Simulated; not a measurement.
# RbZr3: a trial structure relaxed, part 3 of 3

Where does RbZr3 go from the start given, Li3N type (P6/mmm, No. 191)?

DFT PBE, scalar-relativistic, plane waves, PAW.

## 4. Full relaxation

input.yaml

```yaml
crystal:
  lattice:
    - [5.2295082646, 0.0, 0.0]
    - [-2.6147541323, 4.5288870064, 0.0]
    - [0.0, 0.0, 5.1899608987]
  atoms:
    - { symbol: Rb, position: [0.0, 0.0, 0.0] }
    - { symbol: Zr, position: [0.0, 0.0, 0.5] }
    - { symbol: Zr, position: [0.3333333333, 0.6666666667, 0.0] }
    - { symbol: Zr, position: [0.6666666667, 0.3333333333, 0.0] }
basis:
  ecutwfc: 420
kpoints:
  mp_grid: { grid: [12, 12, 10] }
hamiltonian:
  xc: pbe
scf:
  occupations: { method: gaussian, width: 0.1 }
output:
  forces: true
  stress: true
  eigenvalues: true
relax:
  adjacent_minimum: "off"
  f_tol: 0.01
  max_steps: 80
  cell: { stress_tol: 0.05 }
```

The run is started by

```sh
$ dft run input.yaml --threads 1 --pin off --max-ram 2560MiB --backend cpu --events-out ev --progress --plain --runs-dir out
```

Standard output:

```text
Warning: RAYON_NUM_THREADS=1 ignored (pool sized by the plan → 1); use --threads N
Engine: dft, aarch64-unknown-linux-gnu
Pseudopotentials: kind: paw
Pseudopotential: Rb, paw, valence charge 9, recommended cutoff 420 eV (normal), Rb.paw
Pseudopotential: Zr, paw, valence charge 12, recommended cutoff 420 eV (normal), Zr.paw
Functional definition: PBE
  parameter kappa = 0.804
  parameter beta = 0.06672455060314922
  exchange = pbe_x(kappa = kappa, mu = beta*pi^2/3)
  correlation = pbe_c(beta = beta)
Crystal: 4 atoms, lattice volume = 122.918 Å³
Basis set: ecut = 420 eV, 2411 PW (Γ), exchange–correlation on 72×72×72 points (8 copies of the dense FFT grid, shifted against one another)
Bands: 27, of which v1, the nominal top of the filled ones, is band 23 counted from 1 (22 counted from 0)
Symmetry: 24 space group operations
Space group: P6/mmm (ITA 191), of the structure as read, at distance tolerance 5.0e-5 Å
k-points: 114 of 1440
Non-local potential: Rb, projectors of the file, l = 0: 3, l = 1: 2, l = 2: 2
Non-local potential: Zr, projectors of the file, l = 0: 3, l = 1: 2, l = 2: 2, l = 3: 2
PAW form: soft (Blöchl's): semilocal exchange-correlation on the pseudo side does not see the compensation charge
PAW one-centre angular grid: Rb, 110 points (default); XC on 64 Gauss nodes
PAW one-centre angular grid: Zr, 590 points (default); XC on 64 Gauss nodes
Initial density: superposition of atomic densities (neutral atoms: chi_scale 0, normalization atom), corrected by the library's trained network
Initial wavefunctions: pseudopotential atomic-orbital guess
Functional: x = pbe(κ = 0.804, μ = 0.2195149727645171), c = pbe(β = 0.06672455060314922)
SCF iter   1: F=—  HF=-15809.814244 eV  |F-HF|=—  |Δ(HF+E_count)|=         —  Δρ=1.42e-2  dr2=4.55e-1  ethr=1.77e-3  ⟨swp⟩=5.2  Hψ=13638  notcnv=0
preconditioner: auto → Kerker (q_TF=auto, 2.308 Å⁻¹)  [metal: Δε(μ)=0.006 eV  Ē_g=5.585 eV  σ=0.100 eV  W_gap=0.03  n_scr=20 (ndim 8)  ℏωp=14.6 eV  f_vac=0.000  D(μ)=7.01/eV (n_scr^D=70)]
SCF iter   2: F=—  HF=-15809.732972 eV  |F-HF|=—  |Δ(HF+E_count)|=   8.13e-2  Δρ=7.11e-3  dr2=1.33e-1  ethr=1.01e-3  ⟨swp⟩=1.7  Hψ=4165  notcnv=0
SCF iter   3: F=—  HF=-15809.703328 eV  |F-HF|=—  |Δ(HF+E_count)|=   2.96e-2  Δρ=1.90e-3  dr2=7.42e-3  ethr=2.97e-4  ⟨swp⟩=2.0  Hψ=4052  notcnv=0  defer=1
SCF iter   4: F=—  HF=-15809.702712 eV  |F-HF|=—  |Δ(HF+E_count)|=   6.16e-4  Δρ=5.94e-4  dr2=1.28e-3  ethr=1.65e-5  ⟨swp⟩=2.1  Hψ=3816  notcnv=0  defer=1
SCF iter   5: F=—  HF=-15809.702660 eV  |F-HF|=—  |Δ(HF+E_count)|=   5.28e-5  Δρ=4.75e-4  dr2=5.43e-4  ethr=2.85e-6  ⟨swp⟩=2.0  Hψ=3581  notcnv=0  defer=1
SCF iter   6: F=—  HF=-15809.702637 eV  |F-HF|=—  |Δ(HF+E_count)|=   2.21e-5  Δρ=2.62e-4  dr2=1.57e-4  ethr=1.21e-6  ⟨swp⟩=1.0  Hψ=3077  notcnv=0  defer=1
SCF iter   7: F=—  HF=-15809.702627 eV  |F-HF|=—  |Δ(HF+E_count)|=   9.96e-6  Δρ=7.65e-5  dr2=1.37e-5  ethr=3.50e-7  ⟨swp⟩=1.0  Hψ=3077  notcnv=0  defer=1
SCF iter   8: F=—  HF=-15809.702666 eV  |F-HF|=—  |Δ(HF+E_count)|=   3.83e-5  Δρ=1.92e-5  dr2=8.45e-7  ethr=3.05e-8  ⟨swp⟩=2.0  Hψ=3491  notcnv=0  defer=1
SCF iter   9: F=-15809.702666 eV  HF=-15809.702666 eV  |F-HF|=6.37e-11  |Δ(HF+E_count)|=   1.35e-8  Δρ=1.37e-6  dr2=1.53e-9  ethr=2.22e-10  ⟨swp⟩=4.3  Hψ=13153  notcnv=0
the search or the solves at the SCF's close seem to have found levels that the self-consistency loop had missed (the run counts 1). By its estimate they hold under 1e-12 electrons; where the run keeps them, the occupations were computed again with them
SCF 1 converged in 9 iterations: F = -15809.702666 eV  dr2 = 1.53e-9
relax step   1: F+E_penalty+E_count = -15809.70266583 eV  Δ(F+E_penalty+E_count) = +0.000e0 eV  max|allowed force component| = 2.139e-17 eV/Å  Δτ_max = 0.0000 Å  P = -0.001 GPa  Ω = 122.918 Å³  (9 SCF iters, dr2 threshold 1.00e-7 eV, accepted)
Crystal: 4 atoms, lattice volume = 122.914 Å³
Initial density: handed on by an earlier stage of this run
Initial wavefunctions: those handed on with the density
iter 1 solved again at ethr=4.29e-5 eV; its pass at ethr=3.10e-3 eV (dr2=1.93e-2 eV) is discarded
SCF iter   1: F=—  HF=-15809.704989 eV  |F-HF|=—  |Δ(HF+E_count)|=         —  Δρ=1.96e-3  dr2=2.03e-2  ethr=4.29e-5  ⟨swp⟩=2.8  Hψ=15133  notcnv=0
preconditioner: auto → Kerker (q_TF=auto, 2.308 Å⁻¹)  [metal: Δε(μ)=0.010 eV  Ē_g=5.425 eV  σ=0.100 eV  W_gap=0.06  n_scr=20 (ndim 8)  ℏωp=14.6 eV  f_vac=0.000  D(μ)=8.96/eV (n_scr^D=84)]
SCF iter   2: F=—  HF=-15809.703927 eV  |F-HF|=—  |Δ(HF+E_count)|=   1.06e-3  Δρ=5.41e-4  dr2=1.42e-3  ethr=4.29e-5  ⟨swp⟩=1.1  Hψ=3086  notcnv=0
SCF iter   3: F=—  HF=-15809.703801 eV  |F-HF|=—  |Δ(HF+E_count)|=   1.26e-4  Δρ=2.58e-4  dr2=2.32e-4  ethr=3.16e-6  ⟨swp⟩=1.1  Hψ=3093  notcnv=0
SCF iter   4: F=—  HF=-15809.703827 eV  |F-HF|=—  |Δ(HF+E_count)|=   2.60e-5  Δρ=8.09e-5  dr2=2.81e-5  ethr=5.16e-7  ⟨swp⟩=2.0  Hψ=3655  notcnv=0
SCF iter   5: F=—  HF=-15809.703825 eV  |F-HF|=—  |Δ(HF+E_count)|=   1.78e-6  Δρ=1.79e-5  dr2=6.63e-7  ethr=6.25e-8  ⟨swp⟩=1.8  Hψ=3413  notcnv=0
SCF iter   6: F=-15809.703825 eV  HF=-15809.703825 eV  |F-HF|=1.71e-8  |Δ(HF+E_count)|=   7.15e-8  Δρ=5.02e-6  dr2=3.69e-8  ethr=8.89e-10  ⟨swp⟩=5.7  Hψ=12596  notcnv=0
SCF 2 converged in 6 iterations: F = -15809.703825 eV  dr2 = 3.69e-8
relax step   2: F+E_penalty+E_count = -15809.70382520 eV  Δ(F+E_penalty+E_count) = -1.159e-3 eV  max|allowed force component| = 6.447e-17 eV/Å  Δτ_max = 0.0000 Å  P = +0.064 GPa  Ω = 122.914 Å³  energy of the carried Pulay correction = -5.162e-8 eV  (6 SCF iters, dr2 threshold 4.00e-7 eV, accepted)
Crystal: 4 atoms, lattice volume = 123.214 Å³
Basis set: ecut = 420 eV, 2423 PW (Γ), exchange–correlation on 72×72×72 points (8 copies of the dense FFT grid, shifted against one another)
iter 1 solved again at ethr=1.95e-7 eV; its pass at ethr=3.10e-3 eV (dr2=8.77e-5 eV) is discarded
SCF iter   1: F=—  HF=-15809.703865 eV  |F-HF|=—  |Δ(HF+E_count)|=         —  Δρ=1.77e-4  dr2=9.69e-5  ethr=1.95e-7  ⟨swp⟩=2.5  Hψ=16406  notcnv=0
preconditioner: auto → Kerker (q_TF=auto, 2.307 Å⁻¹)  [metal: Δε(μ)=0.013 eV  Ē_g=5.399 eV  σ=0.100 eV  W_gap=0.07  n_scr=20 (ndim 8)  ℏωp=14.6 eV  f_vac=0.000  D(μ)=9.08/eV (n_scr^D=84)]
SCF iter   2: F=—  HF=-15809.703899 eV  |F-HF|=—  |Δ(HF+E_count)|=   3.39e-5  Δρ=8.99e-5  dr2=1.95e-5  ethr=1.95e-7  ⟨swp⟩=1.0  Hψ=3078  notcnv=0
SCF iter   3: F=—  HF=-15809.703895 eV  |F-HF|=—  |Δ(HF+E_count)|=   3.97e-6  Δρ=2.47e-5  dr2=1.56e-6  ethr=4.34e-8  ⟨swp⟩=2.0  Hψ=3713  notcnv=0
SCF iter   4: F=—  HF=-15809.703894 eV  |F-HF|=—  |Δ(HF+E_count)|=   1.58e-7  Δρ=6.51e-6  dr2=1.11e-7  ethr=3.46e-9  ⟨swp⟩=2.1  Hψ=3773  notcnv=0
iter 5 did not close the SCF: its close was put off for the readings that it lacked (scf_convergence_deferred on its scf_iter line)
SCF iter   5: F=-15809.703894 eV  HF=-15809.703894 eV  |F-HF|=2.22e-9  |Δ(HF+E_count)|=   1.43e-8  Δρ=1.99e-6  dr2=1.06e-8  ethr=2.46e-10  ⟨swp⟩=2.2  Hψ=4476  notcnv=0
SCF iter   6: F=-15809.703894 eV  HF=-15809.703894 eV  |F-HF|=3.13e-10  |Δ(HF+E_count)|=  5.64e-11  Δρ=5.56e-7  dr2=8.66e-10  ethr=2.35e-11  ⟨swp⟩=2.3  Hψ=10209  notcnv=0
SCF 3 converged in 6 iterations: F = -15809.703894 eV  dr2 = 8.66e-10
relax step   3: F+E_penalty+E_count = -15809.70389444 eV  Δ(F+E_penalty+E_count) = -6.924e-5 eV  max|allowed force component| = 2.906e-17 eV/Å  Δτ_max = 0.0000 Å  P = -0.002 GPa  Ω = 123.214 Å³  energy of the carried Pulay correction = -2.105e-5 eV  (6 SCF iters, dr2 threshold 3.75e-8 eV, accepted)
Initial wavefunctions: pseudopotential atomic-orbital guess (no wavefunctions were taken with the density)
iter 1 solved again at ethr=2.76e-7 eV; its pass at ethr=3.10e-3 eV (dr2=1.24e-4 eV) is discarded
SCF iter   1: F=—  HF=-15809.703876 eV  |F-HF|=—  |Δ(HF+E_count)|=         —  Δρ=1.31e-5  dr2=2.79e-7  ethr=2.76e-7  ⟨swp⟩=3.9  Hψ=22753  notcnv=0
preconditioner: auto → Kerker (q_TF=auto, 2.307 Å⁻¹)  [metal: Δε(μ)=0.013 eV  Ē_g=5.398 eV  σ=0.100 eV  W_gap=0.07  n_scr=20 (ndim 8)  ℏωp=14.6 eV  f_vac=0.000  D(μ)=9.09/eV (n_scr^D=84)]
SCF iter   2: F=—  HF=-15809.703916 eV  |F-HF|=—  |Δ(HF+E_count)|=   3.94e-5  Δρ=8.07e-6  dr2=1.44e-7  ethr=6.19e-10  ⟨swp⟩=2.8  Hψ=6162  notcnv=0
SCF iter   3: F=—  HF=-15809.703916 eV  |F-HF|=—  |Δ(HF+E_count)|=   2.20e-8  Δρ=5.01e-6  dr2=3.98e-8  ethr=3.20e-10  ⟨swp⟩=1.0  Hψ=3078  notcnv=0
SCF iter   4: F=—  HF=-15809.703916 eV  |F-HF|=—  |Δ(HF+E_count)|=   6.38e-8  Δρ=2.92e-6  dr2=2.41e-8  ethr=8.85e-11  ⟨swp⟩=2.1  Hψ=3890  notcnv=0
SCF iter   5: F=—  HF=-15809.703916 eV  |F-HF|=—  |Δ(HF+E_count)|=   1.08e-9  Δρ=1.59e-6  dr2=6.79e-9  ethr=5.35e-11  ⟨swp⟩=1.0  Hψ=3078  notcnv=0
SCF iter   6: F=—  HF=-15809.703916 eV  |F-HF|=—  |Δ(HF+E_count)|=  3.67e-10  Δρ=5.46e-7  dr2=7.82e-10  ethr=1.51e-11  ⟨swp⟩=1.0  Hψ=3078  notcnv=0
SCF iter   7: F=—  HF=-15809.703916 eV  |F-HF|=—  |Δ(HF+E_count)|=  4.37e-11  Δρ=1.35e-7  dr2=4.51e-11  ethr=1.74e-12  ⟨swp⟩=1.0  Hψ=3078  notcnv=0
SCF iter   8: F=-15809.703916 eV  HF=-15809.703916 eV  |F-HF|=9.09e-12  |Δ(HF+E_count)|=  1.82e-12  Δρ=5.07e-8  dr2=6.05e-12  ethr=1.00e-12  ⟨swp⟩=4.0  Hψ=9746  notcnv=0
SCF 4 converged in 8 iterations: F = -15809.703916 eV  dr2 = 6.05e-12
relax step   4: F+E_penalty+E_count = -15809.70391573 eV  Δ(F+E_penalty+E_count) = -2.129e-5 eV  max|allowed force component| = 3.209e-17 eV/Å  Δτ_max = 0.0000 Å  P = -0.002 GPa  Ω = 123.214 Å³  stress off target by 2.43e-3 GPa  SCF on the basis re-selected at this cell (its energy is not comparable with the rows above)  (8 SCF iters)
basis re-selected at this cell: Δ(F+E_penalty+E_count) = -2.129e-5 eV, ΔP = -0.000 GPa vs the last step (what re-selecting the basis moved, of the pressure what is left beyond the Pulay correction that the steps carried, after the strain that the cell walked since its last selection, with what the two solves' SCF thresholds leave and, on support functions, any second-order correction that the steps lacked; it is no measure of the basis error at this ecutwfc). This SCF's stress stands 2.43e-3 GPa from its target on what of the cell is left free (relax.cell.stress_tol is 5.00e-2 GPa) and its largest allowed force component is 3.21e-17 eV/Å (relax.f_tol is 1.00e-2 eV/Å): within both
SCF converged after 8 iterations
Free energy (F): -15809.703916 eV
Harris-Foulkes:  -15809.703916 eV  (|F-HF|=9.09e-12)
Internal energy: -15809.658476 eV  (E = F + TS)
E sigma→0 (E₀):  -15809.681196 eV
Entropy (-TS):   -0.045440 eV (-11.360 meV/atom)
Fermi energy:    9.438970 eV
--- Per-component energies (eV) ---
  E_band       = -511.481387
  E_kinetic    = 1190.452674
  E_local      = -3249.943950  (includes V_loc(G=0)·N_el)
  E_nonlocal   = 418.664637
  E_hartree    = 1056.702464
  E_xc         = -611.573917
  E_vxc        = -704.889482  (∫ρ·V_xc dr)
  E_paw        = -11481.342738  (= ΣΔE_a)
  E_vpaw       = -279.170260  (= ΣTr[D̂ρ^β])
  E_aug_tail   = 0.000076  (compensation charges beyond the density's cutoff)
  E_ewald      = -3132.617721
  E_smearing   = -0.045440  (= −TS)
  E_closure    = 0.000000  (closes the sum)
  Σ components = -15809.703916   (vs F -15809.703916, Δ=0.00e0)
--- Forces (eV/Å), atoms counted from 1 ---
  atom   1  Rb     0.00000000     0.00000000     0.00000000
  atom   2  Zr    -0.00000000     0.00000000     0.00000000
  atom   3  Zr    -0.00000000     0.00000000     0.00000000
  atom   4  Zr    -0.00000000    -0.00000000     0.00000000
  max |Σ_I F_I| component: 4.63e-18 eV/Å
--- Stress (GPa, compression-positive) ---
       -0.002431      -0.000000      -0.000000
       -0.000000      -0.002431       0.000000
       -0.000000       0.000000      -0.002174
  P = ⅓ Tr σ = -0.0023 GPa (-0.023 kbar)
--- Band table (eV; the first three rows and the last of 114) ---
  k-point 0: bands = ["-40.5785", "-39.5973", "-39.4552", "-18.8150", "-18.8140", "-18.5469", "-18.5469", "-17.8461", "-17.8461", "-17.7284", "-17.5831", "-17.2913", "-17.2913", "-3.1359", "-3.1359", "-3.0461", "5.6186", "8.3239", "8.3547", "8.3547", "9.2625", "9.2625", "9.2991", "9.5496", "9.5496", "10.4919", "10.4919"]
  k-point 1: bands = ["-40.5785", "-39.5973", "-39.4552", "-19.0947", "-18.5468", "-18.5468", "-18.5179", "-17.8461", "-17.8461", "-17.7286", "-17.5832", "-17.2914", "-17.2914", "-3.1409", "-3.1409", "-3.1305", "5.6845", "8.3125", "8.4382", "8.4382", "9.1026", "9.1026", "9.4602", "9.6996", "9.6996", "10.5420", "10.5420"]
  k-point 2: bands = ["-40.5784", "-39.5973", "-39.4552", "-19.3350", "-18.5463", "-18.5463", "-18.2338", "-17.8460", "-17.8460", "-17.7292", "-17.5835", "-17.2917", "-17.2917", "-3.3451", "-3.1540", "-3.1540", "5.8725", "8.2145", "8.6813", "8.6813", "8.8830", "8.8830", "9.8742", "9.8742", "9.8779", "10.7008", "10.7008"]
  k-point 113: bands = ["-40.5780", "-39.5266", "-39.5266", "-19.7321", "-18.5474", "-18.5474", "-18.1141", "-17.6576", "-17.6576", "-17.5747", "-17.5747", "-17.4993", "-17.1946", "-3.8829", "-3.1805", "-3.1805", "8.0665", "8.0665", "8.1332", "8.2613", "8.3592", "8.3592", "9.5343", "9.5343", "10.0452", "10.0452", "11.5395"]
--- Relaxed structure (3 steps of the walk, 3 accepted, 1 SCFs on fresh bases) ---
  F+E_penalty+E_count = -15809.70391573 eV   max|allowed force component| = 3.209e-17 eV/Å   (the final SCF, on the basis selected at the relaxed cell)
  cell:  # Å, volume = 123.2141 Å³
    - [5.220071754254057, 0.0, 1.0972223403093577e-33]
    - [-2.6100358771270287, 4.520714748761613, -5.486111701546789e-34]
    - [1.0721720735434293e-33, 0.0, 5.2212778025877125]
  atoms:
    - { symbol: Rb, position: [-9.3522687739137e-35, 2.6578411285932296e-36, -1.0050288177229428e-35] }
    - { symbol: Zr, position: [2.1134154446101813e-34, 8.859470428644097e-37, 0.5] }
    - { symbol: Zr, position: [0.3333333333333333, 0.6666666666666667, -3.788185543724938e-35] }
    - { symbol: Zr, position: [0.6666666666666667, 0.3333333333333333, 3.6335657256137143e-35] }
```

Run time: 86 s. Hardware: 1 thread of Arm Neoverse V1, shared host; peak memory 0.57 GiB.

The steps of the relaxation:

| step | E - E(step 1) (eV/cell) | largest force component (eV/Å) | pressure (GPa) | volume (Å³) |
| --- | --- | --- | --- | --- |
| 1 | 0.0000 | 0.0000 | 0.00 | 122.92 |
| 2 | -0.0012 | 0.0000 | 0.06 | 122.91 |
| 3 | -0.0012 | 0.0000 | 0.00 | 123.21 |
| 4 | -0.0013 | 0.0000 | 0.00 | 123.21 |

Step 1 is the start. Step 4 repeats the geometry before it on a plane-wave basis chosen anew for that cell, so its energy need not be comparable with the rows above.

|  | before | after | change |
| --- | --- | --- | --- |
| a (Å) | 5.230 | 5.220 | -0.2 % |
| b (Å) | 5.230 | 5.220 | -0.2 % |
| c (Å) | 5.190 | 5.221 | +0.6 % |
| volume (Å³/atom) | 30.73 | 30.80 | +0.2 % |
| shortest distance (Å) | 2.595 | 2.611 | +0.6 % |
| space group (0.01 Å) | P6/mmm | P6/mmm | same |

The run keeps the 24 symmetry operations of the start, so it could not have lowered the symmetry.

## 5. Variant: dispersion d4, preconditioner none

input.yaml

```yaml
crystal:
  lattice:
    - [5.2200717543, 0.0, 0.0]
    - [-2.6100358771, 4.5207147488, 0.0]
    - [0.0, 0.0, 5.2212778026]
  atoms:
    - { symbol: Rb, position: [0.0, 0.0, 0.0] }
    - { symbol: Zr, position: [0.0, 0.0, 0.5] }
    - { symbol: Zr, position: [0.3333333333, 0.6666666667, 0.0] }
    - { symbol: Zr, position: [0.6666666667, 0.3333333333, 0.0] }
basis:
  ecutwfc: 420
kpoints:
  mp_grid: { grid: [12, 12, 10] }
hamiltonian:
  xc: pbe
  dispersion: d4
scf:
  occupations: { method: gaussian, width: 0.1 }
  mixing: { preconditioner: none }
output:
  forces: true
  eigenvalues: true
  stress: true
```

The run is started by

```sh
$ dft run input.yaml --threads 1 --pin off --max-ram 2560MiB --backend cpu --events-out ev --progress --plain --runs-dir out
```

Standard output, cut to the lines that bear on the results:

```text
Warning: RAYON_NUM_THREADS=1 ignored (pool sized by the plan → 1); use --threads N
[...]
Pseudopotentials: kind: paw
Pseudopotential: Rb, paw, valence charge 9, recommended cutoff 420 eV (normal), Rb.paw
Pseudopotential: Zr, paw, valence charge 12, recommended cutoff 420 eV (normal), Zr.paw
Functional definition: PBE
[...]
Crystal: 4 atoms, lattice volume = 123.214 Å³
Basis set: ecut = 420 eV, 2423 PW (Γ), exchange–correlation on 72×72×72 points (8 copies of the dense FFT grid, shifted against one another)
[...]
WARN: dispersion: an atom stands within reach of a switch of its C6 between two reference coordination numbers of its element: through that C6 alone, e_disp changes by 0.025 eV or more while the distances to its neighbours run over a stretch of 0.05 Å that contains this geometry (sites [...]
E sigma→0 (E₀):  -15810.387738 eV
Entropy (-TS):   -0.045440 eV (-11.360 meV/atom)
Fermi energy:    9.438967 eV
[...]
--- Forces (eV/Å), atoms counted from 1 ---
  atom   1  Rb     0.00000000     0.00000000     0.00000000
  atom   2  Zr    -0.00000000    -0.00000000     0.00000000
  atom   3  Zr    -0.00000000     0.00000000     0.00000000
  atom   4  Zr     0.00000000    -0.00000000     0.00000000
[...]
--- Stress (GPa, compression-positive) ---
       -0.947926      -0.000000       0.000000
        0.000000      -0.947926       0.000000
        0.000000       0.000000      -0.957595
  P = ⅓ Tr σ = -0.9511 GPa (-9.511 kbar)
--- Band table (eV; the first three rows and the last of 114) ---
[... band rows left out ...]
[...]
```

It took 22 s on 1 thread of Arm Neoverse V1, shared host; peak memory 0.54 GiB.

```csv
run,ending,energy change,pressure (GPa),gap (eV),force (eV/Å),cycles,time
step 4,converged,0,0.0,0.00,0.00,-,86 s
variant,converged,-176.6 meV/atom (offset of the dispersion model),-1.0,0.00,0.00,9,22 s
```

Changing the dispersion term and mixing moves the energy by -176.6 meV/atom, and the pressure goes from 0.0 to -1.0 GPa. The dispersion term adds attraction between atoms and pulls the pressure down.

## 6. Results

The summary covers parts 1 to 3. Changes of volume or cell count from the first structure of part 1.

Formation energies count from the elements, computed with the same settings in runs not shown here.

```
                          quantity                                                                       value
                              cell  a = 5.220 Å, b = 5.220 Å, c = 5.221 Å, α = 90.00°, β = 90.00°, γ = 120.00°
                       space group                                                            P6/mmm (No. 191)
                            volume                                                               30.80 Å³/atom
                   gap on the mesh                                                                none (metal)
formation energy from the elements                                                              +2.294 eV/atom
```

The space group stayed P6/mmm, and from the first guess the volume went from 23.49 to 30.80 Å³/atom. The formation energy of +2.29 eV/atom is positive, so the elements lie lower than this structure; another structure of the compound can lie lower.
